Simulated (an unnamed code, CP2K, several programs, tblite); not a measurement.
Energy against volume for CaMg3S4, ordered on the rocksalt lattice (I4/mmm) with 8 atoms a cell, at fixed shape and fractional coordinates, computed by several methods (PBE and r2SCAN, where shown, with plane waves in the unnamed code); the cell shown is that of r2SCAN. With free coordinates or axes held, a curve is too stiff, and on another method's shape its minimum isn't the method's own volume. It is tetragonal, I4/mmm (No. 139); conventional cell a = 5.375 Å, c = 10.583 Å, 19.11 Å³ an atom. Mg is surrounded by 6 S at 2.65–2.69 Å; S is surrounded by 4 Mg at 2.65–2.69 Å and 2 Ca at 2.69 Å; Mg is surrounded by 6 S at 2.53–2.69 Å; S is surrounded by 5 Mg at 2.53–2.69 Å and 1 Ca at 2.77 Å; Ca is surrounded by 6 S at 2.69–2.77 Å. Computed, not measured; no magnetism was allowed, and whether the structure is a known phase isn't checked. Energies count from each curve's lowest point; fits are third-order Birch-Murnaghan.

```cif
data_structure
_symmetry_space_group_name_H-M 'I4/mmm'
_symmetry_Int_Tables_number 139
_cell_length_a 5.3752
_cell_length_b 5.3752
_cell_length_c 10.5826
_cell_angle_alpha 90.000
_cell_angle_beta 90.000
_cell_angle_gamma 90.000
_cell_volume 305.77
loop_
_atom_site_label
_atom_site_type_symbol
_atom_site_symmetry_multiplicity
_atom_site_Wyckoff_symbol
_atom_site_fract_x
_atom_site_fract_y
_atom_site_fract_z
_atom_site_occupancy
Mg1 Mg 4 d 0.00000 0.50000 0.25000 1
S1 S 4 c 0.00000 0.50000 0.00000 1
Mg2 Mg 2 a 0.00000 0.00000 0.00000 1
S2 S 4 e 0.50000 0.50000 0.26133 1
Ca1 Ca 2 b 0.50000 0.50000 0.00000 1
```

PBE/SZV (CP2K), on the shape of the cell shown:
```csv
V (Å³/atom),E (meV/atom)
16.817,187.74
17.964,103.29
19.110,44.34
20.257,12.64
21.404,0.00
```
This method gives a far smaller gap than DFT in a full basis, or none.
The lowest point is an end point, so the minimum isn't bracketed.

Task: GFN1-xTB (tblite), on the shape of the cell shown, as a cluster of 64 atoms at the zone centre, gives
```csv
V (Å³/atom),E (meV/atom)
16.817,8.89
17.964,0.00
19.110,18.90
20.257,57.55
21.404,110.67
```
This method gives a far smaller gap than DFT in a full basis, or none.
What equilibrium volume and bulk modulus follow?

Result: V₀ = 17.70 Å³ an atom and B₀ = 64 GPa.

Task: PBE, on the shape of its own relaxed cell, gives
```csv
V (Å³/atom),E (meV/atom)
18.201,16.45
18.782,3.90
19.363,0.00
19.944,3.52
20.524,13.42
```
What equilibrium volume and bulk modulus follow?

Result: V₀ = 19.36 Å³ an atom and B₀ = 68 GPa.

PBE/DZVP (CP2K), on the shape of the cell shown:

| V (Å³/atom) | E (meV/atom) |
| --- | --- |
| 16.817 | 108.11 |
| 17.964 | 41.39 |
| 19.110 | 4.09 |
| 20.257 | 0.00 |
| 21.404 | 20.69 |

The points scatter about a smooth fit, so no fit is quoted.

light PBE (260 eV, its own mesh), on the shape of the cell shown:
```tsv
V (Å³/atom)	E (meV/atom)
17.582	41.15
18.346	12.37
19.110	0.00
19.875	1.91
20.639	16.79
21.404	36.76
```
The points scatter about a smooth fit, as a low cutoff and a light mesh can make them, so no fit is quoted.

Wall-clock times, where recorded: PBE single point in the unnamed code (11 runs, 8 atoms), 2.3 to 8.6 s each on 2 threads. They ran on Arm Neoverse N1. The times give a sense of scale. The hosts were shared with other jobs. The unnamed code was a development build.
